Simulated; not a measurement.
# Sn2Pd: one candidate structure, part 4 of 4

Where does Sn2Pd go from the start given, cadmium chloride type (R-3m, No. 166)?

DFT PBE, scalar-relativistic, plane waves, PAW. The steps go on from the part before.

## 5. Changing settings: ecutwfc 800 eV, chi_scale 0.1

Input file input.yaml:

```yaml
crystal:
  lattice:
    - [1.7588186209, 1.0154544043, 6.5132848155]
    - [-1.7588186209, 1.0154544043, 6.5132848155]
    - [0.0, -2.0309088085, 6.5132848155]
  atoms:
    - { symbol: Sn, position: [0.7645047565, 0.7645047565, 0.7645047565] }
    - { symbol: Sn, position: [0.2354952435, 0.2354952435, 0.2354952435] }
    - { symbol: Pd, position: [0.0, 0.0, 0.0] }
basis:
  ecutwfc: "800 eV"
kpoints:
  mp_grid: { grid: [12, 12, 12] }
hamiltonian:
  xc: pbe
scf:
  occupations: { method: gaussian, width: 0.1 }
  initial_density: { chi_scale: 0.1 }
output:
  forces: true
  eigenvalues: true
  stress: true
```

On the command line:

```
$ dft run input.yaml --threads 1 --pin off --max-ram 2560MiB --backend cpu --events-out ev --progress --plain --runs-dir out
```

The log of the run, cut to the lines that bear on the results:

```text
Warning: RAYON_NUM_THREADS=1 ignored (pool sized by the plan → 1); use --threads N
[...]
Pseudopotentials: kind: paw
Pseudopotential: Sn, paw, valence charge 14, recommended cutoff 420 eV (normal), Sn.paw
Pseudopotential: Pd, paw, valence charge 18, recommended cutoff 420 eV (normal), Pd.paw
Functional definition: PBE
[...]
Crystal: 3 atoms, lattice volume = 69.796 Å³
[...]
Fermi energy:    12.641350 eV
[...]
--- Forces (eV/Å), atoms counted from 1 ---
  atom   1  Sn     0.00000000    -0.00000000    -0.00474213
  atom   2  Sn     0.00000000     0.00000000     0.00474213
  atom   3  Pd    -0.00000000    -0.00000000     0.00000000
[...]
--- Stress (GPa, compression-positive) ---
       -0.024272       0.000000       0.000000
        0.000000      -0.024272       0.000000
        0.000000       0.000000       0.004115
  P = ⅓ Tr σ = -0.0148 GPa (-0.148 kbar)
--- Band table (eV; the first three rows and the last of 189) ---
[... band rows left out ...]
[...]
```

Run time: 13 s. Hardware: 1 thread of AMD EPYC 9R45 (Zen 5), shared host; peak memory 0.92 GiB.

| run | ending | energy change | pressure (GPa) | gap (eV) | force (eV/Å) | cycles | time |
| --- | --- | --- | --- | --- | --- | --- | --- |
| step 4 | converged | 0 | 0.0 | 0.00 | 0.00 | - | 35 s |
| variant | converged | -1.8 meV/atom | 0.0 | 0.00 | 0.00 | 10 | 13 s |

Changing the cutoff and start moves the energy by -1.8 meV/atom. More plane waves (800 against 420 eV) lower the energy, so the reference carries about that much basis error.

## 6. Relaxation repeated

Input file input.yaml:

```yaml
crystal:
  lattice:
    - [1.7588186209, 1.0154544043, 6.5132848155]
    - [-1.7588186209, 1.0154544043, 6.5132848155]
    - [0.0, -2.0309088085, 6.5132848155]
  atoms:
    - { symbol: Sn, position: [0.7645047565, 0.7645047565, 0.7645047565] }
    - { symbol: Sn, position: [0.2354952435, 0.2354952435, 0.2354952435] }
    - { symbol: Pd, position: [0.0, 0.0, 0.0] }
basis:
  ecutwfc: 420
kpoints:
  mp_grid: { grid: [18, 18, 18] }
hamiltonian:
  xc: pbe
scf:
  occupations: { method: gaussian, width: 0.1 }
output:
  forces: true
  stress: true
  eigenvalues: true
relax:
  adjacent_minimum: "off"
  f_tol: 0.01
  max_steps: 80
  cell: { stress_tol: 0.05 }
```

On the command line:

```
$ dft run input.yaml --threads 1 --pin off --max-ram 2560MiB --backend cpu --events-out ev --progress --plain --runs-dir out
```

The log of the run:

```text
Warning: RAYON_NUM_THREADS=1 ignored (pool sized by the plan → 1); use --threads N
basis.fft_grid_basis auto: the FFT boxes are laid along the combinations [[1, 0, -1], [0, 1, -1], [0, 0, 1]] of the cell's own vectors, 3.518, 3.518 and 6.823 Å long. The dense box has 24×24×48 points. Along the cell's own vectors, as sized, it would have 48×48×48, 4.00 times as many. Of the 12 symmetry operations that the crystal satisfies within crystal.symmetry.tolerance (time reversal apart; of a slab, those that keep its plane) the dense box along the cell's own vectors carries 12, and the one as laid loses 8 of those. basis.fft_grid_basis: typed keeps the cell's own vectors: state it where this run's energies or levels are differenced outside the engine with another run's, or held beside a run that keeps those vectors.
[... 9 set-up lines as earlier in the session ...]
Crystal: 3 atoms, lattice volume = 69.796 Å³
Basis set: ecut = 420 eV, 1347 PW (Γ), FFT grids on a1−a3, a2−a3, a3, exchange–correlation on 48×48×96 points (8 copies of the dense FFT grid, shifted against one another)
Bands: 28, of which v1, the nominal top of the filled ones, is band 23 counted from 1 (22 counted from 0)
[... 2 set-up lines as earlier in the session ...]
k-points: 580 of 5832
[... 8 set-up lines as earlier in the session ...]
SCF iter   1: F=—  HF=-19021.839820 eV  |F-HF|=—  |Δ(HF+E_count)|=         —  Δρ=1.71e-3  dr2=2.35e-3  ethr=1.77e-3  ⟨swp⟩=6.2  Hψ=71040  notcnv=0
preconditioner: auto → Kerker (q_TF=auto, 2.545 Å⁻¹)  [metal: Δε(μ)=0.002 eV  Ē_g=16.521 eV  σ=0.100 eV  W_gap=0.01  n_scr=22 (ndim 8)  ℏωp=27.4 eV  f_vac=0.000  D(μ)=1.67/eV (n_scr^D=4)]
SCF iter   2: F=—  HF=-19021.840173 eV  |F-HF|=—  |Δ(HF+E_count)|=   3.53e-4  Δρ=7.88e-4  dr2=3.04e-4  ethr=5.11e-6  ⟨swp⟩=2.3  Hψ=26389  notcnv=0
SCF iter   3: F=—  HF=-19021.840353 eV  |F-HF|=—  |Δ(HF+E_count)|=   1.79e-4  Δρ=4.50e-4  dr2=1.61e-4  ethr=6.62e-7  ⟨swp⟩=2.2  Hψ=21463  notcnv=0
SCF iter   4: F=—  HF=-19021.840436 eV  |F-HF|=—  |Δ(HF+E_count)|=   8.35e-5  Δρ=8.18e-5  dr2=8.46e-6  ethr=3.50e-7  ⟨swp⟩=2.0  Hψ=20984  notcnv=0
SCF iter   5: F=—  HF=-19021.840437 eV  |F-HF|=—  |Δ(HF+E_count)|=   3.15e-7  Δρ=3.03e-5  dr2=1.30e-6  ethr=1.84e-8  ⟨swp⟩=2.1  Hψ=20712  notcnv=0
SCF iter   6: F=—  HF=-19021.840436 eV  |F-HF|=—  |Δ(HF+E_count)|=   5.88e-8  Δρ=1.31e-5  dr2=2.46e-7  ethr=2.83e-9  ⟨swp⟩=2.7  Hψ=26682  notcnv=0
SCF iter   7: F=-19021.840436 eV  HF=-19021.840436 eV  |F-HF|=7.85e-9  |Δ(HF+E_count)|=   6.88e-9  Δρ=3.05e-6  dr2=1.57e-8  ethr=2.17e-10  ⟨swp⟩=6.8  Hψ=63624  notcnv=0
SCF 1 converged in 7 iterations: F = -19021.840436 eV  dr2 = 1.57e-8
relax step   1: F+E_penalty+E_count = -19021.84043643 eV  Δ(F+E_penalty+E_count) = +0.000e0 eV  max|allowed force component| = 5.683e-3 eV/Å  Δτ_max = 0.0000 Å  P = -0.046 GPa  Ω = 69.796 Å³  (7 SCF iters, dr2 threshold 1.00e-7 eV, accepted)
Crystal: 3 atoms, lattice volume = 69.649 Å³
Basis set: ecut = 420 eV, 1341 PW (Γ), FFT grids on a1−a3, a2−a3, a3, exchange–correlation on 48×48×96 points (8 copies of the dense FFT grid, shifted against one another)
[... 2 set-up lines as earlier in the session ...]
iter 1 solved again at ethr=4.52e-7 eV; its pass at ethr=3.10e-3 eV (dr2=2.08e-4 eV) is discarded
SCF iter   1: F=—  HF=-19021.840516 eV  |F-HF|=—  |Δ(HF+E_count)|=         —  Δρ=3.17e-4  dr2=2.25e-4  ethr=4.52e-7  ⟨swp⟩=2.0  Hψ=78743  notcnv=0
preconditioner: auto → Kerker (q_TF=auto, 2.546 Å⁻¹)  [metal: Δε(μ)=0.005 eV  Ē_g=16.523 eV  σ=0.100 eV  W_gap=0.03  n_scr=22 (ndim 8)  ℏωp=27.4 eV  f_vac=0.000  D(μ)=1.66/eV (n_scr^D=4)]
SCF iter   2: F=—  HF=-19021.840495 eV  |F-HF|=—  |Δ(HF+E_count)|=   2.19e-5  Δρ=1.61e-4  dr2=3.45e-5  ethr=4.52e-7  ⟨swp⟩=1.8  Hψ=17152  notcnv=0
SCF iter   3: F=—  HF=-19021.840490 eV  |F-HF|=—  |Δ(HF+E_count)|=   4.74e-6  Δρ=7.53e-5  dr2=1.94e-5  ethr=7.49e-8  ⟨swp⟩=1.5  Hψ=18253  notcnv=0
SCF iter   4: F=—  HF=-19021.840485 eV  |F-HF|=—  |Δ(HF+E_count)|=   4.39e-6  Δρ=2.45e-5  dr2=9.16e-7  ethr=4.22e-8  ⟨swp⟩=1.9  Hψ=17321  notcnv=0
SCF iter   5: F=—  HF=-19021.840485 eV  |F-HF|=—  |Δ(HF+E_count)|=   7.12e-7  Δρ=9.13e-6  dr2=8.55e-8  ethr=1.99e-9  ⟨swp⟩=2.0  Hψ=20119  notcnv=0
SCF iter   6: F=-19021.840485 eV  HF=-19021.840485 eV  |F-HF|=1.32e-9  |Δ(HF+E_count)|=   7.36e-9  Δρ=1.94e-6  dr2=4.95e-9  ethr=3.61e-11  ⟨swp⟩=5.7  Hψ=62079  notcnv=0
SCF 2 converged in 6 iterations: F = -19021.840485 eV  dr2 = 4.95e-9
relax step   2: F+E_penalty+E_count = -19021.84048467 eV  Δ(F+E_penalty+E_count) = -4.823e-5 eV  max|allowed force component| = 6.722e-3 eV/Å  Δτ_max = 0.0034 Å  P = +0.050 GPa  Ω = 69.649 Å³  energy of the carried Pulay correction = +4.757e-5 eV  (6 SCF iters, dr2 threshold 1.66e-8 eV, accepted)
Crystal: 3 atoms, lattice volume = 69.729 Å³
iter 1 solved again at ethr=1.29e-7 eV; its pass at ethr=3.10e-3 eV (dr2=5.92e-5 eV) is discarded
SCF iter   1: F=—  HF=-19021.840492 eV  |F-HF|=—  |Δ(HF+E_count)|=         —  Δρ=1.70e-4  dr2=6.39e-5  ethr=1.29e-7  ⟨swp⟩=2.0  Hψ=78659  notcnv=0
preconditioner: auto → Kerker (q_TF=auto, 2.546 Å⁻¹)  [metal: Δε(μ)=0.007 eV  Ē_g=16.520 eV  σ=0.100 eV  W_gap=0.04  n_scr=22 (ndim 8)  ℏωp=27.4 eV  f_vac=0.000  D(μ)=1.67/eV (n_scr^D=4)]
SCF iter   2: F=—  HF=-19021.840492 eV  |F-HF|=—  |Δ(HF+E_count)|=   1.97e-7  Δρ=8.36e-5  dr2=9.36e-6  ethr=1.29e-7  ⟨swp⟩=1.7  Hψ=16921  notcnv=0
SCF iter   3: F=—  HF=-19021.840485 eV  |F-HF|=—  |Δ(HF+E_count)|=   7.35e-6  Δρ=3.94e-5  dr2=4.98e-6  ethr=2.03e-8  ⟨swp⟩=1.0  Hψ=16257  notcnv=0
SCF iter   4: F=—  HF=-19021.840484 eV  |F-HF|=—  |Δ(HF+E_count)|=   6.60e-7  Δρ=1.14e-5  dr2=2.11e-7  ethr=1.08e-8  ⟨swp⟩=1.9  Hψ=17576  notcnv=0
SCF iter   5: F=—  HF=-19021.840484 eV  |F-HF|=—  |Δ(HF+E_count)|=   3.37e-8  Δρ=3.59e-6  dr2=1.87e-8  ethr=4.59e-10  ⟨swp⟩=2.0  Hψ=19478  notcnv=0
SCF iter   6: F=-19021.840484 eV  HF=-19021.840484 eV  |F-HF|=1.31e-9  |Δ(HF+E_count)|=   1.86e-9  Δρ=1.39e-6  dr2=2.34e-9  ethr=1.92e-11  ⟨swp⟩=5.0  Hψ=53298  notcnv=0
SCF 3 converged in 6 iterations: F = -19021.840484 eV  dr2 = 2.34e-9
relax step   3: F+E_penalty+E_count = -19021.84048395 eV  Δ(F+E_penalty+E_count) = +7.149e-7 eV  max|allowed force component| = 4.829e-4 eV/Å  Δτ_max = 0.0017 Å  P = +0.000 GPa  Ω = 69.729 Å³  energy of the carried Pulay correction = +2.196e-5 eV  (6 SCF iters, dr2 threshold 8.82e-9 eV, accepted)
[... 1 set-up line as earlier in the session ...]
iter 1 solved again at ethr=3.81e-8 eV; its pass at ethr=3.10e-3 eV (dr2=1.75e-5 eV) is discarded
SCF iter   1: F=—  HF=-19021.840463 eV  |F-HF|=—  |Δ(HF+E_count)|=         —  Δρ=2.38e-6  dr2=2.48e-9  ethr=3.81e-8  ⟨swp⟩=4.0  Hψ=112934  notcnv=0
SCF iter   2: F=—  HF=-19021.840463 eV  |F-HF|=—  |Δ(HF+E_count)|=   5.18e-7  Δρ=1.23e-6  dr2=9.86e-10  ethr=5.39e-12  ⟨swp⟩=3.1  Hψ=35410  notcnv=0
SCF iter   3: F=—  HF=-19021.840463 eV  |F-HF|=—  |Δ(HF+E_count)|=  7.28e-11  Δρ=6.33e-7  dr2=4.92e-10  ethr=2.14e-12  ⟨swp⟩=2.0  Hψ=27233  notcnv=0
SCF iter   4: F=—  HF=-19021.840463 eV  |F-HF|=—  |Δ(HF+E_count)|=  4.00e-11  Δρ=2.29e-7  dr2=9.90e-11  ethr=1.07e-12  ⟨swp⟩=1.8  Hψ=19167  notcnv=0
SCF iter   5: F=-19021.840463 eV  HF=-19021.840463 eV  |F-HF|=7.28e-12  |Δ(HF+E_count)|=  3.64e-12  Δρ=1.01e-7  dr2=1.00e-11  ethr=1.00e-12  ⟨swp⟩=5.1  Hψ=71871  notcnv=0
SCF 4 converged in 5 iterations: F = -19021.840463 eV  dr2 = 1.00e-11
relax step   4: F+E_penalty+E_count = -19021.84046265 eV  Δ(F+E_penalty+E_count) = +2.131e-5 eV  max|allowed force component| = 4.637e-4 eV/Å  Δτ_max = 0.0000 Å  P = +0.000 GPa  Ω = 69.729 Å³  stress off target by 8.23e-3 GPa  SCF on the basis re-selected at this cell (its energy is not comparable with the rows above)  (5 SCF iters)
basis re-selected at this cell: Δ(F+E_penalty+E_count) = +2.131e-5 eV, ΔP = +0.000 GPa vs the last step (what re-selecting the basis moved, of the pressure what is left beyond the Pulay correction that the steps carried, after the strain that the cell walked since its last selection, with what the two solves' SCF thresholds leave and, on support functions, any second-order correction that the steps lacked; it is no measure of the basis error at this ecutwfc). This SCF's stress stands 8.23e-3 GPa from its target on what of the cell is left free (relax.cell.stress_tol is 5.00e-2 GPa) and its largest allowed force component is 4.64e-4 eV/Å (relax.f_tol is 1.00e-2 eV/Å): within both
SCF converged after 5 iterations
Free energy (F): -19021.840463 eV
Harris-Foulkes:  -19021.840463 eV  (|F-HF|=7.28e-12)
Internal energy: -19021.832128 eV  (E = F + TS)
E sigma→0 (E₀):  -19021.836295 eV
Entropy (-TS):   -0.008335 eV (-2.778 meV/atom)
Fermi energy:    12.685834 eV
--- Per-component energies (eV) ---
  E_band       = -385.506242
  E_kinetic    = 887.987774
  E_local      = -4300.599236  (includes V_loc(G=0)·N_el)
  E_nonlocal   = 152.720258
  E_hartree    = 2159.300163
  E_xc         = -934.096576
  E_vxc        = -403.969522  (∫ρ·V_xc dr)
  E_paw        = -12023.004508  (= ΣΔE_a)
  E_vpaw       = -1040.245810  (= ΣTr[D̂ρ^β])
  E_aug_tail   = 0.000195  (compensation charges beyond the density's cutoff)
  E_ewald      = -4964.140198
  E_smearing   = -0.008335  (= −TS)
  E_closure    = -0.000000  (closes the sum)
  Σ components = -19021.840463   (vs F -19021.840463, Δ=0.00e0)
--- Forces (eV/Å), atoms counted from 1 ---
  atom   1  Sn    -0.00000000    -0.00000000    -0.00046373
  atom   2  Sn     0.00000000     0.00000000     0.00046373
  atom   3  Pd    -0.00000000    -0.00000000    -0.00000000
  max |Σ_I F_I| component: 2.31e-18 eV/Å
--- Stress (GPa, compression-positive) ---
        0.004359      -0.000000       0.000000
       -0.000000       0.004359      -0.000000
        0.000000      -0.000000      -0.008232
  P = ⅓ Tr σ = 0.0002 GPa (0.002 kbar)
--- Band table (eV; the first three rows and the last of 580) ---
  k-point 0: bands = ["-71.8248", "-37.6833", "-37.5236", "-37.5236", "-8.8466", "-8.8466", "-8.8406", "-8.8406", "-8.8031", "-8.8014", "-8.7895", "-8.7895", "-8.7237", "-8.7237", "2.0773", "4.8853", "7.3818", "9.5475", "9.5475", "9.7843", "9.9720", "9.9720", "16.5689", "18.3852", "18.3852", "18.6425", "18.6425", "20.4104"]
  k-point 1: bands = ["-71.8247", "-37.6832", "-37.5241", "-37.5237", "-8.8474", "-8.8438", "-8.8412", "-8.8378", "-8.8018", "-8.8000", "-8.7900", "-8.7895", "-8.7252", "-8.7237", "2.1302", "4.9122", "7.4451", "9.5323", "9.5626", "9.7961", "9.9616", "9.9699", "16.5440", "17.8072", "18.1448", "18.2793", "18.6014", "20.3801"]
  k-point 2: bands = ["-71.8247", "-37.6831", "-37.5257", "-37.5241", "-8.8504", "-8.8425", "-8.8356", "-8.8297", "-8.8001", "-8.7962", "-8.7915", "-8.7869", "-8.7293", "-8.7237", "2.2887", "4.9943", "7.6270", "9.4906", "9.5994", "9.8247", "9.9407", "9.9715", "16.0838", "17.0863", "17.4218", "17.6868", "18.3367", "20.1690"]
  k-point 579: bands = ["-71.8248", "-37.6833", "-37.5236", "-37.5236", "-8.8509", "-8.8509", "-8.8380", "-8.8380", "-8.8105", "-8.7937", "-8.7801", "-8.7801", "-8.7315", "-8.7315", "2.6953", "3.3878", "8.8814", "9.5592", "9.5592", "9.9735", "9.9735", "10.7572", "13.0062", "17.6386", "17.6386", "19.4014", "19.4014", "21.5468"]
--- Relaxed structure (3 steps of the walk, 3 accepted, 1 SCFs on fresh bases) ---
  F+E_penalty+E_count = -19021.84046265 eV   max|allowed force component| = 4.637e-4 eV/Å   (the final SCF, on the basis selected at the relaxed cell)
  cell:  # Å, volume = 69.7292 Å³
    - [1.7587109926269617, 1.015392265036582, 6.50781108496071]
    - [-1.7587109926269617, 1.015392265036582, 6.50781108496071]
    - [-1.4704489558005156e-33, -2.0307845300232064, 6.5078110849685045]
  atoms:
    - { symbol: Sn, position: [0.7645879624067822, 0.7645879624067822, 0.7645879624067824] }
    - { symbol: Sn, position: [0.23541203759321785, 0.23541203759321785, 0.2354120375932179] }
    - { symbol: Pd, position: [8.472012022704817e-35, -8.561529633902802e-35, 8.695083539243944e-37] }
```

Wall time 58 s (1 thread of AMD EPYC 9R45 (Zen 5), shared host); peak memory 1.1 GiB.

Relaxation path:

```csv
step,E - E(step 1) (eV/cell),largest force component (eV/Å),pressure (GPa),volume (Å³)
1,0.0000,0.0057,-0.05,69.80
2,0.0000,0.0067,0.05,69.65
3,0.0000,0.0005,0.00,69.73
4,0.0000,0.0005,0.00,69.73
```

Step 1 is the start. Step 4 repeats the geometry before it on a plane-wave basis chosen anew for that cell, so its energy need not be comparable with the rows above.

Lengths and angles in the start's conventional setting:

|  | before | after | change |
| --- | --- | --- | --- |
| a (Å) | 3.518 | 3.517 | 0.0 % |
| b (Å) | 3.518 | 3.517 | 0.0 % |
| c (Å) | 19.540 | 19.523 | -0.1 % |
| volume (Å³/atom) | 23.27 | 23.24 | -0.1 % |
| shortest distance (Å) | 2.789 | 2.789 | 0.0 % |
| space group (0.01 Å) | R-3m | R-3m | same |

The run keeps the 12 symmetry operations of the start, so it could not have lowered the symmetry.

## 7. Variant: preconditioner ldos, mixing.algorithm msr1, mixing.beta 0.3

Input file input.yaml:

```yaml
crystal:
  lattice:
    - [1.7587109926, 1.015392265, 6.507811085]
    - [-1.7587109926, 1.015392265, 6.507811085]
    - [0.0, -2.03078453, 6.507811085]
  atoms:
    - { symbol: Sn, position: [0.7645879624, 0.7645879624, 0.7645879624] }
    - { symbol: Sn, position: [0.2354120376, 0.2354120376, 0.2354120376] }
    - { symbol: Pd, position: [0.0, 0.0, 0.0] }
basis:
  ecutwfc: 420
kpoints:
  mp_grid: { grid: [18, 18, 18] }
hamiltonian:
  xc: pbe
scf:
  occupations: { method: gaussian, width: 0.1 }
  mixing: { preconditioner: ldos, algorithm: msr1, beta: 0.3 }
output:
  forces: true
  eigenvalues: true
  stress: true
```

On the command line:

```
$ dft run input.yaml --threads 1 --pin off --max-ram 2560MiB --backend cpu --events-out ev --progress --plain --runs-dir out
```

The log of the run, cut to the lines that bear on the results:

```text
Warning: RAYON_NUM_THREADS=1 ignored (pool sized by the plan → 1); use --threads N
[...]
[... 4 set-up lines as earlier in the session ...]
[...]
Crystal: 3 atoms, lattice volume = 69.729 Å³
[...]
Fermi energy:    12.685819 eV
[...]
--- Forces (eV/Å), atoms counted from 1 ---
  atom   1  Sn    -0.00000000     0.00000000    -0.00044816
  atom   2  Sn     0.00000000     0.00000000     0.00044816
  atom   3  Pd    -0.00000000     0.00000000     0.00000000
[...]
--- Stress (GPa, compression-positive) ---
        0.004266      -0.000000      -0.000000
       -0.000000       0.004266      -0.000000
       -0.000000      -0.000000      -0.008283
  P = ⅓ Tr σ = 0.0001 GPa (0.001 kbar)
--- Band table (eV; the first three rows and the last of 580) ---
[... band rows left out ...]
[...]
```

Run time: 13 s. Hardware: 1 thread of AMD EPYC 9R45 (Zen 5), shared host; peak memory 0.99 GiB.

| run | ending | energy change | pressure (GPa) | gap (eV) | force (eV/Å) | cycles | time |
| --- | --- | --- | --- | --- | --- | --- | --- |
| step 6 | converged | 0 | 0.0 | 0.00 | 0.00 | - | 58 s |
| variant | converged | 0.0 meV/atom | 0.0 | 0.00 | 0.00 | 6 | 13 s |

The changed mixing doesn't alter the result here (within 0.5 meV/atom).

## 8. Results

What follows sums up all 4 parts. Changes of volume or cell count from the first structure of part 1.

Formation energies count from the elements, computed with the same settings in runs not shown here.

| quantity | value |
| --- | --- |
| cell (conventional) | a = 3.517 Å, b = 3.517 Å, c = 19.523 Å, α = 90.00°, β = 90.00°, γ = 120.00° |
| space group | R-3m (No. 166) |
| volume | 23.24 Å³/atom |
| gap on the mesh | none (metal) |
| formation energy from the elements | -0.187 eV/atom |

The space group stayed R-3m, and from the first guess the volume went from 22.65 to 23.24 Å³/atom. With -0.19 eV/atom it lies under the elements, which doesn't yet make it stable against other compounds of them.
